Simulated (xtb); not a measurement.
# CH3Cl2In (SMILES Cl[CH](Cl)[InH2]): GFN1-xTB

What is the vertical singlet–triplet gap of CH3Cl2In at GFN1-xTB? 

The results are computed with xtb 6.7.1.

17 further runs of the same task are left out: 17 set aside as unsound or not needed.

### 1 The structure to begin with

The species is CH3Cl2In (7 atoms), meant as a singlet with charge 0. SMILES: `Cl[CH](Cl)[InH2]`. Geometry: relaxed at PBE0-D4/def2-TZVP.

Bond lengths: Cl1–C2 1.767 Å, C2–Cl3 1.805 Å, C2–In4 2.188 Å, C2–H5 1.086 Å, In4–H6 1.711 Å, In4–H7 1.716 Å. Angles: Cl1–C2–Cl3 111.1°, Cl1–C2–In4 116.2°, Cl3–C2–In4 98.5°, Cl1–C2–H5 107.0°, Cl3–C2–H5 105.4°, In4–C2–H5 117.9°, C2–In4–H6 114.7°, C2–In4–H7 116.2°, H6–In4–H7 129.0°.

### 2 Energy and gradient at GFN1-xTB

input.inp reads:

```
$chrg 0
$spin 0
$end
```

struc.xyz reads:

```xyz
7

Cl    -0.81720000    -1.64040000     1.42910000
C      0.17410000    -0.90380000     0.16600000
Cl     1.83170000    -0.52930000     0.77510000
In    -0.40230000     1.11170000    -0.46100000
H      0.31410000    -1.65510000    -0.60570000
H     -1.04650000     2.09050000     0.78540000
H     -0.05400000     1.52640000    -2.08900000
```

On the command line:

```bash
$ xtb struc.xyz --gfn 1 -I input.inp --grad > struc.out 2> xtb.err
```

What it wrote (excerpt; [...] marks lines left out):

```text
* xtb version 6.7.1
[...]
          :  # basis functions                  40          :
[...]
          :  # electrons                        24          :
[...]
          :  Hamiltonian                  GFN1-xTB          :
[...]
          :  net charge                          0          :
          :  unpaired electrons                  0          :
[...]
   *** convergence criteria satisfied after 9 iterations ***
[...]
         ::                     SUMMARY                     ::
         :::::::::::::::::::::::::::::::::::::::::::::::::::::
         :: total energy             -13.724459640281 Eh    ::
         :: gradient norm              0.013819103121 Eh/a0 ::
         :: HOMO-LUMO gap              4.832888420860 eV    ::
         ::.................................................::
         :: SCC energy               -13.766395276676 Eh    ::
         :: -> electrostatic           0.005083790572 Eh    ::
         :: repulsion energy           0.044541400812 Eh    ::
         :: dispersion energy         -0.002605764418 Eh    ::
         :: halogen bond corr.         0.000000000000 Eh    ::
         :: add. restraining           0.000000000000 Eh    ::
         :: total charge               0.000000000000 e     ::
         :::::::::::::::::::::::::::::::::::::::::::::::::::::
[...]
        12        2.0000           -0.3890647             -10.5870 (HOMO)
        13                         -0.2114593              -5.7541 (LUMO)
[...]
     #   Z sym  total        # sym  WBO       # sym  WBO       # sym  WBO
 ---------------------------------------------------------------------------
     1  17      1.107 --     2      0.957
     2   6      3.738 --     5      0.995     1      0.957     3      0.917
                             4      0.634     7      0.117     6      0.117
     3  17      1.165 --     2      0.917     4      0.198
     4  49      2.414 --     6      0.748     7      0.741     2      0.634
                             3      0.198
     5   1      1.029 --     2      0.995
     6   1      1.001 --     4      0.748     7      0.129     2      0.117
     7   1      1.001 --     4      0.741     6      0.129     2      0.117
 ---------------------------------------------------------------------------
[...]
          | TOTAL ENERGY              -13.724459640281 Eh   |
          | GRADIENT NORM               0.013819103121 Eh/α |
          | HOMO-LUMO GAP               4.832888420860 eV   |
           -------------------------------------------------
[...]
```

Standard error:

```text
normal termination of xtb
```

Run time: 0.038 s. Hardware: 1 thread of Arm Neoverse N1, shared host.

### 3 The triplet, same level

in.coord reads:

```
$coord angs
    -0.8172000    -1.6404000     1.4291000  Cl
     0.1741000    -0.9038000     0.1660000  C
     1.8317000    -0.5293000     0.7751000  Cl
    -0.4023000     1.1117000    -0.4610000  In
     0.3141000    -1.6551000    -0.6057000  H
    -1.0465000     2.0905000     0.7854000  H
    -0.0540000     1.5264000    -2.0890000  H
$end
```

On the command line:

```bash
$ xtb -u 2 --gfn1 --grad -- in.coord > run.log
```

What it wrote (excerpt; [...] marks lines left out):

```text
* xtb version 6.7.1
[...]
[WARNING] Please study the warnings concerning your input carefully
-1- prog_main_parseArguments: The use of '--gfn1' is discouraged, please use '--gfn 1' next time
########################################################################
[...]
          :  # basis functions                  40          :
[...]
          :  # electrons                        24          :
[...]
          :  Hamiltonian                  GFN1-xTB          :
[...]
          :  net charge                          0          :
          :  unpaired electrons                  2          :
[...]
   *** convergence criteria satisfied after 12 iterations ***
[...]
         ::                     SUMMARY                     ::
         :::::::::::::::::::::::::::::::::::::::::::::::::::::
         :: total energy             -13.545396773053 Eh    ::
         :: gradient norm              0.076614595764 Eh/a0 ::
         :: HOMO-LUMO gap              0.637009568061 eV    ::
         ::.................................................::
         :: SCC energy               -13.587332409448 Eh    ::
         :: -> electrostatic           0.006589627152 Eh    ::
         :: repulsion energy           0.044541400812 Eh    ::
         :: dispersion energy         -0.002605764418 Eh    ::
         :: halogen bond corr.         0.000000000000 Eh    ::
         :: add. restraining           0.000000000000 Eh    ::
         :: total charge               0.000000000000 e     ::
         :::::::::::::::::::::::::::::::::::::::::::::::::::::
[...]
        13        1.0000           -0.2036222              -5.5408 (HOMO)
        14        0.0000           -0.1802125              -4.9038 (LUMO)
[...]
          | TOTAL ENERGY              -13.545396773053 Eh   |
          | GRADIENT NORM               0.076614595764 Eh/α |
          | HOMO-LUMO GAP               0.637009568061 eV   |
           -------------------------------------------------
[...]
```

Standard error:

```text
normal termination of xtb
```

It took 0.039 s on 1 thread of Arm Neoverse N1, shared host.

### 4 Results

At GFN1-xTB:

```
                                        quantity         value
                           singlet: total energy  -13.72446 Eh
                          singlet: dipole moment        3.08 D
                            singlet: HOMO energy     -10.59 eV
                            singlet: LUMO energy      -5.75 eV
                          singlet: HOMO–LUMO gap       4.83 eV
                      singlet: dispersion energy  -6.84 kJ/mol
               singlet: largest force on an atom    0.380 eV/Å
                           triplet: total energy  -13.54540 Eh
                          triplet: dipole moment        3.92 D
            triplet: HOMO energy (partly filled)      -5.54 eV
                            triplet: LUMO energy      -4.90 eV
                      triplet: dispersion energy  -6.84 kJ/mol
               triplet: largest force on an atom    2.486 eV/Å
vertical energy of the triplet above the singlet      4.873 eV
```

**Reading.** The method runs without spin polarisation, so open shells lack the exchange term that lowers high spin: such gaps come out too high and can have the wrong sign. The largest force (singlet) is 0.38 eV/Å: the shape isn't a stationary point for this species at this level. At this shape the triplet lies 4.87 eV (112 kcal/mol) above the singlet. Mulliken charges (singlet) run from -0.15 on Cl1 to +0.37 on In4. Mulliken charges (triplet) run from -0.15 on Cl3 to +0.36 on In4.
